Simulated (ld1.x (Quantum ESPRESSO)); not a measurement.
# A PAW potential for Sc, from input to tests, part 2 of 2

Aim: build the potential from the settings below, then test how well it stands in for the atom: other configurations, scattering, ghost states and the plane-wave cutoff that it needs.

ld1.x (Quantum ESPRESSO) 7.5; PBE, scalar-relativistic. The steps go on from the part before.

## Step 3: Configuration tests

Contents of Sc.test.in:

```
 &input
   title='Sc', zed=21., rel=1, dft='PBE', iswitch=2,
   config='[Ar] 3d1 4s2 4p0'
 /
 &test
   file_pseudo='Sc.UPF', nconf=8,
   configts(1)='3s2 3p6 3d1 4s2 4p0',
   configts(2)='3s2 3p6 3d1 4s1 4p0',
   configts(3)='3s2 3p6 3d1 4s0 4p0',
   configts(4)='3s2 3p6 3d0 4s0 4p0',
   configts(5)='3s2 3p6 3d1 4s0 4p2',
   configts(6)='3s2 3p6 3d0 4s2 4p1',
   configts(7)='3s2 3p6 3d1 4s1.5 4p0',
   configts(8)='3s2 3p6 3d2 4s1 4p0'
 /
```

The run is started by

```console
$ ld1.x < Sc.test.in > Sc.test.out
```

Sc.test.out, the pseudopotential blocks:

```text
     ---------------------- Testing the pseudopotential ----------------------

     Sc
     scalar relativistic calculation

     atomic number is 21.00   valence charge is 11.00
     dft =SLA  PW   PBX  PBC   lsd =0 sic =0 latt =0  beta=0.20 tr2=1.0E-14
     mesh =1173 r(mesh) = 100.03074 xmin = -7.00 dx = 0.01250

     n l     nl             e AE (Ry)        e PS (Ry)    De AE-PS (Ry)
     1 0     3S   1( 2.00)       -4.04529       -4.04526       -0.00003
     2 1     3P   1( 6.00)       -2.47136       -2.47132       -0.00003
     3 2     3D   1( 1.00)       -0.23765       -0.23762       -0.00002
     2 0     4S   1( 2.00)       -0.30744       -0.30743       -0.00000
     3 1     4P   1( 0.00)       -0.10784       -0.10784       -0.00000

     eps = 1.4E-15  iter =  6

     Etot =   -1528.114898 Ry,    -764.057449 Ha,  -20791.062354 eV
     Etotps =  -156.626071 Ry,     -78.313035 Ha,   -2131.006256 eV

     Ekin =     111.402263 Ry,      55.701131 Ha,    1515.705002 eV
     Encl =    -263.423237 Ry,    -131.711618 Ha,   -3584.055722 eV
     Ehrt =      73.142809 Ry,      36.571405 Ha,     995.158619 eV
     Ecxc =     -77.747906 Ry,     -38.873953 Ha,   -1057.814155 eV
     (Ecc =      -0.104146 Ry,      -0.052073 Ha,      -1.416982 eV)

     ---------------------- End of pseudopotential test ----------------------

     ---------------------- Testing the pseudopotential ----------------------

     Sc
     scalar relativistic calculation

     atomic number is 21.00   valence charge is 11.00
     dft =SLA  PW   PBX  PBC   lsd =0 sic =0 latt =0  beta=0.20 tr2=1.0E-14
     mesh =1173 r(mesh) = 100.03074 xmin = -7.00 dx = 0.01250

     n l     nl             e AE (Ry)        e PS (Ry)    De AE-PS (Ry)
     1 0     3S   1( 2.00)       -4.55962       -4.55894       -0.00067
     2 1     3P   1( 6.00)       -2.98553       -2.98519       -0.00034
     3 2     3D   1( 1.00)       -0.73259       -0.73281        0.00022
     2 0     4S   1( 1.00)       -0.71496       -0.71490       -0.00005
     3 1     4P   1( 0.00)       -0.46454       -0.46447       -0.00007

     eps = 5.9E-15  iter = 10

     Etot =   -1527.608007 Ry,    -763.804003 Ha,  -20784.165754 eV
     Etotps =  -156.119174 Ry,     -78.059587 Ha,   -2124.109566 eV
     dEtot_ae =       0.506891 Ry
     dEtot_ps =       0.506897 Ry,   Delta E=      -0.000007 Ry

     Ekin =     110.948734 Ry,      55.474367 Ha,    1509.534429 eV
     Encl =    -257.463198 Ry,    -128.731599 Ha,   -3502.965261 eV
     Ehrt =      67.837011 Ry,      33.918505 Ha,     922.969554 eV
     Ecxc =     -77.441721 Ry,     -38.720860 Ha,   -1053.648288 eV
     (Ecc =      -0.104146 Ry,      -0.052073 Ha,      -1.416982 eV)

     ---------------------- End of pseudopotential test ----------------------

     ---------------------- Testing the pseudopotential ----------------------

     Sc
     scalar relativistic calculation

     atomic number is 21.00   valence charge is 11.00
     dft =SLA  PW   PBX  PBC   lsd =0 sic =0 latt =0  beta=0.20 tr2=1.0E-14
     mesh =1173 r(mesh) = 100.03074 xmin = -7.00 dx = 0.01250

     n l     nl             e AE (Ry)        e PS (Ry)    De AE-PS (Ry)
     1 0     3S   1( 2.00)       -5.17445       -5.17304       -0.00140
     2 1     3P   1( 6.00)       -3.59787       -3.59721       -0.00066
     3 2     3D   1( 1.00)       -1.31651       -1.31713        0.00062
     2 0     4S   1( 0.00)       -1.16788       -1.16776       -0.00011
     3 1     4P   1( 0.00)       -0.86361       -0.86346       -0.00016

     eps = 2.9E-15  iter = 10

     Etot =   -1526.669560 Ry,    -763.334780 Ha,  -20771.397535 eV
     Etotps =  -155.180756 Ry,     -77.590378 Ha,   -2111.341740 eV
     dEtot_ae =       1.445338 Ry
     dEtot_ps =       1.445315 Ry,   Delta E=       0.000022 Ry

     Ekin =     110.046960 Ry,      55.023480 Ha,    1497.265169 eV
     Encl =    -250.151653 Ry,    -125.075827 Ha,   -3403.486630 eV
     Ehrt =      62.042470 Ry,      31.021235 Ha,     844.130804 eV
     Ecxc =     -77.118532 Ry,     -38.559266 Ha,   -1049.251083 eV
     (Ecc =      -0.104146 Ry,      -0.052073 Ha,      -1.416982 eV)

     ---------------------- End of pseudopotential test ----------------------

     ---------------------- Testing the pseudopotential ----------------------

     Sc
     scalar relativistic calculation

     atomic number is 21.00   valence charge is 11.00
     dft =SLA  PW   PBX  PBC   lsd =0 sic =0 latt =0  beta=0.20 tr2=1.0E-14
     mesh =1173 r(mesh) = 100.03074 xmin = -7.00 dx = 0.01250

     n l     nl             e AE (Ry)        e PS (Ry)    De AE-PS (Ry)
     1 0     3S   1( 2.00)       -6.35247       -6.35690        0.00443
     2 1     3P   1( 6.00)       -4.74819       -4.75102        0.00282
     3 2     3D   1( 0.00)       -2.37412       -2.37282       -0.00130
     2 0     4S   1( 0.00)       -1.83203       -1.83217        0.00014
     3 1     4P   1( 0.00)       -1.44936       -1.45457        0.00521  !

     eps = 2.2E-15  iter = 12

     Etot =   -1524.841626 Ry,    -762.420813 Ha,  -20746.527221 eV
     Etotps =  -153.353206 Ry,     -76.676603 Ha,   -2086.476662 eV
     dEtot_ae =       3.273272 Ry
     dEtot_ps =       3.272865 Ry,   Delta E=       0.000407 Ry

     Ekin =     107.861043 Ry,      53.930522 Ha,    1467.524255 eV
     Encl =    -237.039652 Ry,    -118.519826 Ha,   -3225.088757 eV
     Ehrt =      51.953906 Ry,      25.976953 Ha,     706.868907 eV
     Ecxc =     -76.128504 Ry,     -38.064252 Ha,   -1035.781068 eV
     (Ecc =      -0.104146 Ry,      -0.052073 Ha,      -1.416982 eV)

     ---------------------- End of pseudopotential test ----------------------

     ---------------------- Testing the pseudopotential ----------------------

     Sc
     scalar relativistic calculation

     atomic number is 21.00   valence charge is 11.00
     dft =SLA  PW   PBX  PBC   lsd =0 sic =0 latt =0  beta=0.20 tr2=1.0E-14
     mesh =1173 r(mesh) = 100.03074 xmin = -7.00 dx = 0.01250

     n l     nl             e AE (Ry)        e PS (Ry)    De AE-PS (Ry)
     1 0     3S   1( 2.00)       -4.22795       -4.22820        0.00025
     2 1     3P   1( 6.00)       -2.65288       -2.65285       -0.00003
     3 2     3D   1( 1.00)       -0.39726       -0.39677       -0.00049
     2 0     4S   1( 0.00)       -0.40093       -0.40088       -0.00005
     3 1     4P   1( 2.00)       -0.18429       -0.18429       -0.00000

     eps = 3.5E-15  iter = 10

     Etot =   -1527.697869 Ry,    -763.848934 Ha,  -20785.388386 eV
     Etotps =  -156.209051 Ry,     -78.104525 Ha,   -2125.332406 eV
     dEtot_ae =       0.417029 Ry
     dEtot_ps =       0.417020 Ry,   Delta E=       0.000009 Ry

     Ekin =     110.887477 Ry,      55.443738 Ha,    1508.700979 eV
     Encl =    -260.799440 Ry,    -130.399720 Ha,   -3548.357145 eV
     Ehrt =      71.320874 Ry,      35.660437 Ha,     970.369931 eV
     Ecxc =     -77.617962 Ry,     -38.808981 Ha,   -1056.046171 eV
     (Ecc =      -0.104146 Ry,      -0.052073 Ha,      -1.416982 eV)

     ---------------------- End of pseudopotential test ----------------------

     ---------------------- Testing the pseudopotential ----------------------

     Sc
     scalar relativistic calculation

     atomic number is 21.00   valence charge is 11.00
     dft =SLA  PW   PBX  PBC   lsd =0 sic =0 latt =0  beta=0.20 tr2=1.0E-14
     mesh =1173 r(mesh) = 100.03074 xmin = -7.00 dx = 0.01250

     n l     nl             e AE (Ry)        e PS (Ry)    De AE-PS (Ry)
     1 0     3S   1( 2.00)       -4.49513       -4.49887        0.00374
     2 1     3P   1( 6.00)       -2.90052       -2.90175        0.00123
     3 2     3D   1( 0.00)       -0.58118       -0.57678       -0.00441
     2 0     4S   1( 2.00)       -0.43001       -0.42957       -0.00044
     3 1     4P   1( 1.00)       -0.18508       -0.18555        0.00047

     eps = 2.7E-15  iter = 15

     Etot =   -1527.860286 Ry,    -763.930143 Ha,  -20787.598180 eV
     Etotps =  -156.373442 Ry,     -78.186721 Ha,   -2127.569071 eV
     dEtot_ae =       0.254612 Ry
     dEtot_ps =       0.252628 Ry,   Delta E=       0.001984 Ry

     Ekin =     110.752949 Ry,      55.376474 Ha,    1506.870636 eV
     Encl =    -258.913803 Ry,    -129.456902 Ha,   -3522.701753 eV
     Ehrt =      69.066354 Ry,      34.533177 Ha,     939.695613 eV
     Ecxc =     -77.278942 Ry,     -38.639471 Ha,   -1051.433567 eV
     (Ecc =      -0.104146 Ry,      -0.052073 Ha,      -1.416982 eV)

     ---------------------- End of pseudopotential test ----------------------

     ---------------------- Testing the pseudopotential ----------------------

     Sc
     scalar relativistic calculation

     atomic number is 21.00   valence charge is 11.00
     dft =SLA  PW   PBX  PBC   lsd =0 sic =0 latt =0  beta=0.20 tr2=1.0E-14
     mesh =1173 r(mesh) = 100.03074 xmin = -7.00 dx = 0.01250

     n l     nl             e AE (Ry)        e PS (Ry)    De AE-PS (Ry)
     1 0     3S   1( 2.00)       -4.28876       -4.28842       -0.00033
     2 1     3P   1( 6.00)       -2.71495       -2.71477       -0.00018
     3 2     3D   1( 1.00)       -0.47295       -0.47304        0.00008
     2 0     4S   1( 1.50)       -0.50481       -0.50478       -0.00002
     3 1     4P   1( 0.00)       -0.27901       -0.27898       -0.00003

     eps = 8.1E-15  iter = 10

     Etot =   -1527.912469 Ry,    -763.956235 Ha,  -20788.308178 eV
     Etotps =  -156.423631 Ry,     -78.211816 Ha,   -2128.251925 eV
     dEtot_ae =       0.202428 Ry
     dEtot_ps =       0.202440 Ry,   Delta E=      -0.000011 Ry

     Ekin =     111.226837 Ry,      55.613418 Ha,    1513.318209 eV
     Encl =    -260.621284 Ry,    -130.310642 Ha,   -3545.933216 eV
     Ehrt =      70.570239 Ry,      35.285120 Ha,     960.157020 eV
     Ecxc =     -77.599423 Ry,     -38.799712 Ha,   -1055.793938 eV
     (Ecc =      -0.104146 Ry,      -0.052073 Ha,      -1.416982 eV)

     ---------------------- End of pseudopotential test ----------------------

     ---------------------- Testing the pseudopotential ----------------------

     Sc
     scalar relativistic calculation

     atomic number is 21.00   valence charge is 11.00
     dft =SLA  PW   PBX  PBC   lsd =0 sic =0 latt =0  beta=0.20 tr2=1.0E-14
     mesh =1173 r(mesh) = 100.03074 xmin = -7.00 dx = 0.01250

     n l     nl             e AE (Ry)        e PS (Ry)    De AE-PS (Ry)
     1 0     3S   1( 2.00)       -3.83249       -3.82762       -0.00487
     2 1     3P   1( 6.00)       -2.27013       -2.26732       -0.00281
     3 2     3D   1( 2.00)       -0.10033       -0.10075        0.00043
     2 0     4S   1( 1.00)       -0.26152       -0.26107       -0.00046
     3 1     4P   1( 0.00)       -0.08693       -0.08664       -0.00029

     eps = 3.6E-15  iter = 19

     Etot =   -1527.992327 Ry,    -763.996163 Ha,  -20789.394689 eV
     Etotps =  -156.503961 Ry,     -78.251980 Ha,   -2129.344864 eV
     dEtot_ae =       0.122571 Ry
     dEtot_ps =       0.122110 Ry,   Delta E=       0.000461 Ry

     Ekin =     111.471648 Ry,      55.735824 Ha,    1516.649037 eV
     Encl =    -265.137862 Ry,    -132.568931 Ha,   -3607.384381 eV
     Ehrt =      75.144999 Ry,      37.572499 Ha,    1022.399793 eV
     Ecxc =     -77.982746 Ry,     -38.991373 Ha,   -1061.009312 eV
     (Ecc =      -0.104146 Ry,      -0.052073 Ha,      -1.416982 eV)

     ---------------------- End of pseudopotential test ----------------------
```

Energies count from the reference configuration 3s2 3p6 3d1 4s2 4p0; the error is all-electron less pseudo. The frozen-core shift comes from a second all-electron run, not shown, with the core orbitals held at their reference shape; it is that run's ΔE less the relaxed one.

```tsv
valence configuration	charge	ΔE all-electron (eV)	error AE − PS (meV)	frozen-core shift (meV)
3s2 3p6 3d1 4s1 4p0	+1	6.897	-0.1	+0.4
3s2 3p6 3d1 4s0 4p0	+2	19.665	+0.3	+0.9
3s2 3p6 3d0 4s0 4p0	+3	44.535	+5.5	-1.5
3s2 3p6 3d1 4s0 4p2	0	5.674	+0.1	+0.2
3s2 3p6 3d0 4s2 4p1	0	3.464	+27	-1.9
3s2 3p6 3d1 4s1.5 4p0	+0.5	2.754	-0.1	+0.2
3s2 3p6 3d2 4s1 4p0	0	1.668	+6.3	+1.9
```

## Step 4: Logarithmic derivatives

Taken from the files of the generation run. The phase is arctan(r·u′/u) with u = r·R, unwrapped, with energies in Ry. A pole is an energy at which the radial function vanishes at the test radius. The pseudo phase is shifted by a multiple of π to meet the all-electron one at the reference energy. Levels narrower than the energy grid can be missing from the poles. Left out: p, where the overlap operator is not positive , so their phases aren't trusted. The last column is the largest difference on the grid between −1 and +1 Ry.

| channel | radius (bohr) | reference (Ry) | poles AE | poles PS | window around the reference with phases within 0.05 rad (Ry) | largest difference near zero (rad) |
| --- | --- | --- | --- | --- | --- | --- |
| s | 2.55 | -0.31 | -3.99, 3.02 | -3.99, 3.04 | the whole range | 0.000 |
| d | 2.55 | -0.24 | 0.16 | 0.16 | below 2.2 | 0.000 |

Phases (rad) along the scan:

```tsv
E (Ry)	s AE	s PS	d AE	d PS
-6.00	1.391	1.391	1.411	1.411
-5.48	1.377	1.377	1.404	1.404
-4.96	1.357	1.357	1.395	1.395
-4.44	1.308	1.308	1.385	1.385
-3.92	-1.662	-1.662	1.373	1.373
-3.40	-1.774	-1.774	1.357	1.358
-2.88	-1.813	-1.813	1.338	1.338
-2.36	-1.852	-1.852	1.312	1.312
-1.84	-1.905	-1.905	1.272	1.273
-1.32	-1.986	-1.986	1.203	1.203
-0.80	-2.137	-2.137	1.017	1.017
-0.28	-2.494	-2.494	-0.603	-0.603
0.24	-3.390	-3.390	-1.616	-1.616
0.76	-4.151	-4.151	-1.807	-1.806
1.28	-4.437	-4.437	-1.980	-1.979
1.80	-4.568	-4.567	-2.323	-2.311
2.32	-4.644	-4.643	-3.292	-3.230
2.84	-4.697	-4.696	-4.153	-4.109
3.36	-4.739	-4.737	-4.439	-4.410
3.88	-4.776	-4.774	-4.565	-4.541
4.40	-4.814	-4.811	-4.639	-4.615
4.92	-4.857	-4.851	-4.691	-4.665
```

## Step 5: Cutoff and ghost test in a Bessel basis

A separate test, outside the generator: the pseudo-atom's Hamiltonian at the reference potential is diagonalised in spherical Bessel functions j_l(qr) that vanish at 20 bohr, with q² up to the cutoff.

No cutoffs are read. The overlap operator is not positive in p (lowest eigenvalue -0.799), so the test is not defined there. The ghost test is not conclusive.

## Step 6: What came out

What follows sums up all 2 parts.

| quantity | value |
| --- | --- |
| cutoffs | not determined |
| bound ghosts | not determined |
| largest test error (AE − PS) | +27 meV, for 3s2 3p6 3d0 4s2 4p1 |
| largest phase difference near zero energy, channels read | 0.000 rad |
| lowest eigenvalue of the overlap (Bessel basis) | -0.799 (p) |

In words: The overlap operator is not positive definite in p, so a plane-wave run would break down once the basis is large enough. By total energies transferability is fair: the largest error is 27 meV on 3.5 eV, for 3s2 3p6 3d0 4s2 4p1. Freezing the core alone would shift it much less, so the error comes from the pseudisation. No cutoffs are read. Ghosts could not be judged. Near zero energy the phases of the channels with partial waves that could be evaluated agree within 0.001 rad.

Run time: the run behind this needed 2.4 s of wall time on one thread (processor not recorded).
